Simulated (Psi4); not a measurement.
# SnCl2 (SMILES [Cl][Sn][Cl]) at MN15/def2-QZVPP (density fitting, core potential, sweep point 6), part 2 of 2

Psi4 1.11. The steps go on from the part before.

### Step 3. The doublet cation, same level

File cl2sn.py:

```python
import psi4

psi4.set_memory(1600000000)
psi4.set_num_threads(1)
psi4.set_output_file('psi4.out', False)

geom = psi4.geometry("""
1 2
Cl     1.154200     1.220700     0.756000
Sn    -0.796900     0.518900    -0.376600
Cl    -0.368200    -1.804500    -0.392600
units angstrom
symmetry c1
""")

psi4.set_options({
    'basis': 'def2-QZVPP',
    'reference': 'uks',
    'puream': True,
    'scf_type': 'df',
    'dft_radial_points': 99,
    'dft_spherical_points': 590,
    'maxiter': 150,
})

e, wfn = psi4.energy('mn15', molecule=geom, return_wfn=True)
print(f'mn15 energy: {e:.10f} Eh')
```

On the command line:

```bash
python cl2sn.py
```

psi4.out:

```text
Psi4 1.11 release

   => Loading Basis Set <=

    Name: DEF2-QZVPP
    Role: ORBITAL
    Keyword: BASIS

    !!!  WARNING: ECP capability is in beta. Please check occupations closely.  !!!

         ---------------------------------------------------------
                                   SCF
                              UKS Reference
                        1 Threads,   1525 MiB Core
         ---------------------------------------------------------

  ==> Geometry <==

    Molecular point group: c1
    Full point group: Cs

    Geometry (in Angstrom), charge = 1, multiplicity = 2:

       Center              X                  Y                   Z               Mass
    ------------   -----------------  -----------------  -----------------  -----------------
         CL           1.771640920976     1.004910468349    -0.000000000000    34.968852682000
         SN          -0.483403132348     0.300017903792     0.000000000000   119.902201630000
         CL          -0.114134443129    -2.033620432618     0.000000000000    34.968852682000

  Running in c1 symmetry.

  Rotational constants: A =      0.16002  B =      0.07539  C =      0.05125 [cm^-1]
  Rotational constants: A =   4797.17458  B =   2260.14019  C =   1536.31904 [MHz]
  Nuclear repulsion =  210.297974598311555

  Charge       = 1
  Multiplicity = 2
  Electrons    = 55
  Nalpha       = 28
  Nbeta        = 27

  ==> Algorithm <==

  SCF Algorithm Type is DF.
  DIIS enabled.
  MOM disabled.
  Fractional occupation disabled.
  Guess Type is SAD.
  Energy threshold   = 1.00e-06
  Density threshold  = 1.00e-06
  Integral threshold = 1.00e-12

  ==> Primary Basis <==

  Basis Set: DEF2-QZVPP
    Blend: DEF2-QZVPP
    Number of shells: 66
    Number of basis functions: 222
    Number of Cartesian functions: 276
    Spherical Harmonics?: true
    Max angular momentum: 4

  Core potential: DEF2-QZVPP
    Number of shells: 4
    Number of ECP primitives: 18
    Number of ECP core electrons: 28
    Max angular momentum: 3

  ==> DFT Potential <==

   => LibXC <=

    Version 7.1.2

   => Composite Functional: MN15 <=

   MN15 Hybrid Meta-GGA Exchange-Correlation Functional

    Deriv               =              1
    GGA                 =           TRUE
    Meta                =           TRUE

    Exchange Hybrid     =           TRUE
    MP2 Hybrid          =          FALSE

   => Exchange Functionals <=

    1.0000   XC_HYB_MGGA_X_MN15

   => Exact (HF) Exchange <=

    0.4400               HF

   => Correlation Functionals <=

    1.0000   XC_MGGA_C_MN15

   => LibXC Density Thresholds  <==

    XC_MGGA_C_MN15:  1.00E-15
    XC_HYB_MGGA_X_MN15:  1.00E-15

   => Molecular Quadrature <=

    Radial Scheme          =       TREUTLER
    Pruning Scheme         =           NONE
    Nuclear Scheme         =       TREUTLER

    Blocking Scheme        =         OCTREE
    BS radius alpha        =              1
    Pruning alpha          =              1
    Radial Points          =             99
    Spherical Points       =            590
    Total Points           =         167862
    Total Blocks           =           1392
    Max Points             =            256
    Max Functions          =            206
    Weights Tolerance      =       1.00E-15

   => Loading Basis Set <=

    Name: (DEF2-QZVPP AUX)
    Role: JKFIT
    Keyword: DF_BASIS_SCF

  ==> Integral Setup <==

  DFHelper Memory: AOs need 0.180 GiB; user supplied 0.180 GiB.
  SCF_SUBTYPE=INCORE selected. In-core MEM_DF algorithm will be used.
  Using in-core AOs.

  ==> MemDFJK: Density-Fitted J/K Matrices <==

    J tasked:                   Yes
    K tasked:                   Yes
    wK tasked:                   No
    Memory [MiB]:               184
    Algorithm:                 Core
    Schwarz Cutoff:           1E-12
    Mask sparsity (%):       4.8860
    Fitting Condition:        1E-10

   => Auxiliary Basis Set <=

  Basis Set: (DEF2-QZVPP AUX)
    Blend: DEF2-UNIVERSAL-JKFIT
    Number of shells: 122
    Number of basis functions: 474
    Number of Cartesian functions: 619
    Spherical Harmonics?: true
    Max angular momentum: 5

  Cached 50.0% of DFT collocation blocks in 0.917 [GiB].

  Minimum eigenvalue in the overlap matrix is 4.4540249163E-04.
  Reciprocal condition number of the overlap matrix is 7.8699309094E-05.
    Using symmetric orthogonalization.

  ==> Pre-Iterations <==

  SCF Guess: Superposition of Atomic Densities via on-the-fly atomic UHF (no occupation information).

   -------------------------
    Irrep   Nso     Nmo
   -------------------------
     A        222     222
   -------------------------
    Total     222     222
   -------------------------

  ==> Iterations <==

                           Total Energy        Delta E     RMS |[F,P]|

   @DF-UKS iter SAD: -1132.82362651252242   -1.13282e+03   0.00000e+00
   @DF-UKS iter   1: -1133.85820215389708   -1.03458e+00   3.36998e-03 DIIS/ADIIS
   @DF-UKS iter   2: -1133.88199878501587   -2.37966e-02   2.49799e-03 DIIS/ADIIS
   @DF-UKS iter   3: -1133.96172559157594   -7.97268e-02   5.33087e-04 DIIS/ADIIS
   @DF-UKS iter   4: -1133.96548042755421   -3.75484e-03   1.93039e-04 DIIS/ADIIS
   @DF-UKS iter   5: -1133.96624869514039   -7.68268e-04   5.38283e-05 DIIS
   @DF-UKS iter   6: -1133.96631847486765   -6.97797e-05   1.18752e-05 DIIS
   @DF-UKS iter   7: -1133.96633342519158   -1.49503e-05   4.98633e-06 DIIS
   @DF-UKS iter   8: -1133.96633631877580   -2.89358e-06   4.16030e-06 DIIS
   @DF-UKS iter   9: -1133.96633733375052   -1.01497e-06   2.01942e-06 DIIS
   @DF-UKS iter  10: -1133.96633799728147   -6.63531e-07   8.67721e-07 DIIS
  Energy and wave function converged.

  ==> Post-Iterations <==

   Electrons on quadrature grid:
      Nalpha   =   27.9999999672 ; deviation = -3.278e-08
      Nbeta    =   26.9999998943 ; deviation = -1.057e-07
      Ntotal   =   54.9999998615 ; deviation = -1.385e-07

   @Spin Contamination Metric:   1.009568435E-02
   @S^2 Expected:                7.500000000E-01
   @S^2 Observed:                7.600956844E-01
   @S   Expected:                5.000000000E-01
   @S   Observed:                5.000000000E-01

    Orbital Energies [Eh]
    ---------------------

    Alpha Occupied:

       1A   -100.642049     2A   -100.641983     3A     -9.418545
       4A     -9.418479     5A     -7.434357     6A     -7.434295
       7A     -7.421597     8A     -7.421535     9A     -7.420921
      10A     -7.420846    11A     -5.237194    12A     -3.669037
      13A     -3.662196    14A     -3.661183    15A     -1.372857
      16A     -1.369921    17A     -1.369113    18A     -1.368747
      19A     -1.363956    20A     -1.076756    21A     -1.057268
      22A     -0.768395    23A     -0.640975    24A     -0.610266
      25A     -0.601627    26A     -0.583150    27A     -0.575344
      28A     -0.564788

    Alpha Virtual:

      29A     -0.318810    30A     -0.230565    31A     -0.221755
      32A     -0.091877    33A     -0.050925    34A     -0.049604
      35A     -0.040784    36A     -0.030309    37A     -0.027238
      38A     -0.020063    39A     -0.006488    40A      0.015383
      41A      0.067833    42A      0.082375    43A      0.085213
      44A      0.089111    45A      0.105495    46A      0.117214
      47A      0.122830    48A      0.143966    49A      0.148327
      50A      0.169622    51A      0.179562    52A      0.189218
      53A      0.211929    54A      0.214648    55A      0.245363
      56A      0.267490    57A      0.283356    58A      0.312940
      59A      0.321501    60A      0.365180    61A      0.365765
      62A      0.393193    63A      0.393221    64A      0.394129
      65A      0.423897    66A      0.428909    67A      0.447628
      68A      0.451885    69A      0.488208    70A      0.515522
      71A      0.524760    72A      0.532399    73A      0.662696
      74A      0.685321    75A      0.878842    76A      0.881386
      77A      0.888649    78A      0.901997    79A      0.906088
      80A      0.925077    81A      0.937957    82A      0.952403
      83A      0.962097    84A      0.968136    85A      0.975783
      86A      0.993871    87A      1.002224    88A      1.009483
      89A      1.013877    90A      1.016022    91A      1.027970
      92A      1.030247    93A      1.066854    94A      1.068805
      95A      1.075381    96A      1.085500    97A      1.088156
      98A      1.102413    99A      1.113218   100A      1.120884
     101A      1.162657   102A      1.174706   103A      1.176395
     104A      1.197883   105A      1.227206   106A      1.259522
     107A      1.297415   108A      1.304141   109A      1.314128
     110A      1.323921   111A      1.345185   112A      1.359404
     113A      1.455953   114A      1.467334   115A      1.473616
     116A      1.497352   117A      1.501582   118A      1.520393
     119A      1.536025   120A      1.616247   121A      1.771805
     122A      1.811114   123A      1.859476   124A      1.903849
     125A      1.926968   126A      1.931702   127A      1.934931
     128A      2.013368   129A      2.080180   130A      2.213282
     131A      2.273698   132A      2.497513   133A      2.514718
     134A      2.515025   135A      2.515993   136A      2.519415
     137A      2.780414   138A      2.786338   139A      2.957238
     140A      2.961256   141A      2.970245   142A      2.980724
     143A      3.049997   144A      3.060540   145A      3.070402
     146A      3.118708   147A      3.218735   148A      3.252321
     149A      3.284337   150A      3.292735   151A      3.296924
     152A      3.302645   153A      3.306798   154A      3.320551
     155A      3.321280   156A      3.325122   157A      3.326984
     158A      3.329961   159A      3.344864   160A      3.346041
     161A      3.357539   162A      3.388891   163A      3.404308
     164A      3.429075   165A      3.485536   166A      3.551015
     167A      3.558894   168A      3.572379   169A      3.574002
     170A      3.605523   171A      3.607116   172A      3.609047
     173A      3.613288   174A      3.622360   175A      3.653279
     176A      3.658969   177A      3.691576   178A      3.708348
     179A      3.724058   180A      3.813528   181A      4.020149
     182A      4.023859   183A      4.047150   184A      4.082952
     185A      4.548607   186A      4.578731   187A      7.919115
     188A      7.950551   189A      8.057703   190A      8.087461
     191A      8.100235   192A      8.123340   193A      8.126995
     194A      8.401136   195A      8.436208   196A     10.260739
     197A     10.264463   198A     10.269472   199A     10.275801
     200A     10.333478   201A     10.334625   202A     10.342822
     203A     10.367279   204A     10.409534   205A     10.433526
     206A     11.357545   207A     27.610299   208A     27.638132
     209A     33.698915   210A     33.777417   211A     33.829570
     212A     40.540367   213A     40.542209   214A     40.543054
     215A     40.543477   216A     40.587383   217A     40.598641
     218A     71.967692   219A     95.773807   220A     95.800818
     221A    504.181326   222A    504.228673

    Beta Occupied:

       1A   -100.640099     2A   -100.640035     3A     -9.416161
       4A     -9.416097     5A     -7.430502     6A     -7.430444
       7A     -7.420447     8A     -7.420387     9A     -7.419637
      10A     -7.419565    11A     -5.236418    12A     -3.668747
      13A     -3.661329    14A     -3.659720    15A     -1.370554
      16A     -1.367326    17A     -1.366963    18A     -1.365538
      19A     -1.361851    20A     -1.063185    21A     -1.043061
      22A     -0.746187    23A     -0.604192    24A     -0.597401
      25A     -0.595452    26A     -0.576097    27A     -0.564866

    Beta Virtual:

      28A     -0.435805    29A     -0.308786    30A     -0.212483
      31A     -0.204494    32A     -0.087844    33A     -0.044034
      34A     -0.040730    35A     -0.039418    36A     -0.028963
      37A     -0.021366    38A     -0.013296    39A      0.003961
      40A      0.024730    41A      0.077886    42A      0.088513
      43A      0.089432    44A      0.092179    45A      0.111745
      46A      0.129158    47A      0.130465    48A      0.149864
      49A      0.158668    50A      0.182209    51A      0.184645
      52A      0.207792    53A      0.223854    54A      0.225366
      55A      0.251620    56A      0.282060    57A      0.289005
      58A      0.329701    59A      0.330934    60A      0.369074
      61A      0.372615    62A      0.397945    63A      0.400195
      64A      0.407895    65A      0.431026    66A      0.443326
      67A      0.456678    68A      0.460244    69A      0.495900
      70A      0.530519    71A      0.532874    72A      0.539803
      73A      0.675557    74A      0.695445    75A      0.888143
      76A      0.891589    77A      0.896210    78A      0.914930
      79A      0.919450    80A      0.936627    81A      0.943833
      82A      0.954263    83A      0.966588    84A      0.968825
      85A      0.984617    86A      0.997146    87A      1.015480
      88A      1.017425    89A      1.021868    90A      1.034827
      91A      1.038704    92A      1.048676    93A      1.080332
      94A      1.086056    95A      1.090469    96A      1.094157
      97A      1.099476    98A      1.115574    99A      1.120233
     100A      1.133832   101A      1.170554   102A      1.175918
     103A      1.189567   104A      1.209458   105A      1.237477
     106A      1.270202   107A      1.312708   108A      1.323092
     109A      1.330453   110A      1.341487   111A      1.370662
     112A      1.374351   113A      1.474905   114A      1.478676
     115A      1.492039   116A      1.514794   117A      1.520544
     118A      1.533417   119A      1.552752   120A      1.633623
     121A      1.793178   122A      1.835950   123A      1.880375
     124A      1.929012   125A      1.946628   126A      1.950942
     127A      1.967804   128A      2.036676   129A      2.105323
     130A      2.226029   131A      2.289255   132A      2.509542
     133A      2.522328   134A      2.525306   135A      2.533705
     136A      2.534598   137A      2.802268   138A      2.807507
     139A      2.955465   140A      2.969337   141A      2.971754
     142A      2.998045   143A      3.083131   144A      3.085509
     145A      3.087060   146A      3.138106   147A      3.250557
     148A      3.280201   149A      3.303849   150A      3.311397
     151A      3.311578   152A      3.315222   153A      3.318672
     154A      3.319051   155A      3.320572   156A      3.323952
     157A      3.342359   158A      3.348927   159A      3.356665
     160A      3.365212   161A      3.391419   162A      3.419562
     163A      3.425753   164A      3.473170   165A      3.515206
     166A      3.562086   167A      3.573834   168A      3.583145
     169A      3.596164   170A      3.610055   171A      3.612200
     172A      3.613848   173A      3.619943   174A      3.646781
     175A      3.671347   176A      3.689049   177A      3.718390
     178A      3.724582   179A      3.741212   180A      3.852987
     181A      4.042014   182A      4.043348   183A      4.082402
     184A      4.113213   185A      4.584593   186A      4.611339
     187A      7.933412   188A      7.963381   189A      8.062481
     190A      8.095436   191A      8.102526   192A      8.123734
     193A      8.130639   194A      8.409298   195A      8.441447
     196A     10.257729   197A     10.268284   198A     10.268935
     199A     10.285654   200A     10.347965   201A     10.352828
     202A     10.357279   203A     10.386287   204A     10.437198
     205A     10.453337   206A     11.370508   207A     27.616502
     208A     27.644222   209A     33.707542   210A     33.789967
     211A     33.829420   212A     40.540706   213A     40.541975
     214A     40.543439   215A     40.547895   216A     40.597983
     217A     40.607501   218A     71.972084   219A     95.779129
     220A     95.806111   221A    504.179297   222A    504.226633

    Final Occupation by Irrep:
              A
    DOCC [    27 ]
    SOCC [     1 ]
    NA   [    28 ]
    NB   [    27 ]

  @DF-UKS Final Energy: -1133.96633799728147

   => Energetics <=

    Nuclear Repulsion Energy =            210.2979745983115549
    One-Electron Energy =               -2053.6242844721100482
    Two-Electron Energy =                 751.5388544714512591
    DFT Exchange-Correlation Energy =     -42.1788825949342439
    Empirical Dispersion Energy =           0.0000000000000000
    VV10 Nonlocal Energy =                  0.0000000000000000
    Total Energy =                      -1133.9663379972814710

  UHF NO Occupations:
  HONO-2 :   26  A 1.9982213
  HONO-1 :   27  A 1.9970342
  HONO-0 :   28  A 1.0000000
  LUNO+0 :   29  A 0.0029658
  LUNO+1 :   30  A 0.0017787
  LUNO+2 :   31  A 0.0000652
  LUNO+3 :   32  A 0.0000569

Computation Completed

Properties will be evaluated at   0.000000,   0.000000,   0.000000 [a0]

Properties computed using the SCF density matrix

 Multipole Moments:

 ------------------------------------------------------------------------------------
     Multipole            Electronic (a.u.)      Nuclear  (a.u.)        Total (a.u.)
 ------------------------------------------------------------------------------------

 L = 1.  Multiply by 2.5417464519 to convert [e a0] to [Debye]
 Dipole X            :        -34.0051302           33.1509764           -0.8541538
 Dipole Y            :         21.1053726          -20.5747249            0.5306478
 Dipole Z            :         -0.0000012           -0.0000000           -0.0000012
 Magnitude           :                                                    1.0055674

 ------------------------------------------------------------------------------------

	total time  =         47 seconds =       0.78 minutes
```

The script printed:

```text
mn15 energy: -1133.9663379973 Eh
```

Wall time 50 s (1 thread of Intel Xeon Platinum 8488C (Sapphire Rapids), shared host); peak memory 1.4 GiB.

### Step 4. Outcome

This closing draws on all 2 parts.

Level: MN15/def2-QZVPP (density fitting, core potential, sweep point 6).

| quantity | value |
| --- | --- |
| singlet SnCl2: total energy | -1134.34493 Eh |
| singlet SnCl2: dipole moment | 3.44 D |
| singlet SnCl2: HOMO energy | -8.75 eV |
| singlet SnCl2: LUMO energy | -2.82 eV |
| singlet SnCl2: HOMO–LUMO gap | 5.93 eV |
| doublet cation: total energy | -1133.96634 Eh |
| doublet cation: HOMO energy (highest over α and β) | -15.37 eV |
| doublet cation: LUMO energy (lowest over α and β) | -11.86 eV |
| doublet cation: ⟨S²⟩ | 0.760 |
| vertical ionisation energy (to the doublet cation) | 10.302 eV |

In words: The vertical ionisation energy comes to 10.30 eV (994 kJ/mol). −ε(HOMO) before ionisation, 8.75 eV, is 1.55 eV below this ionisation energy.
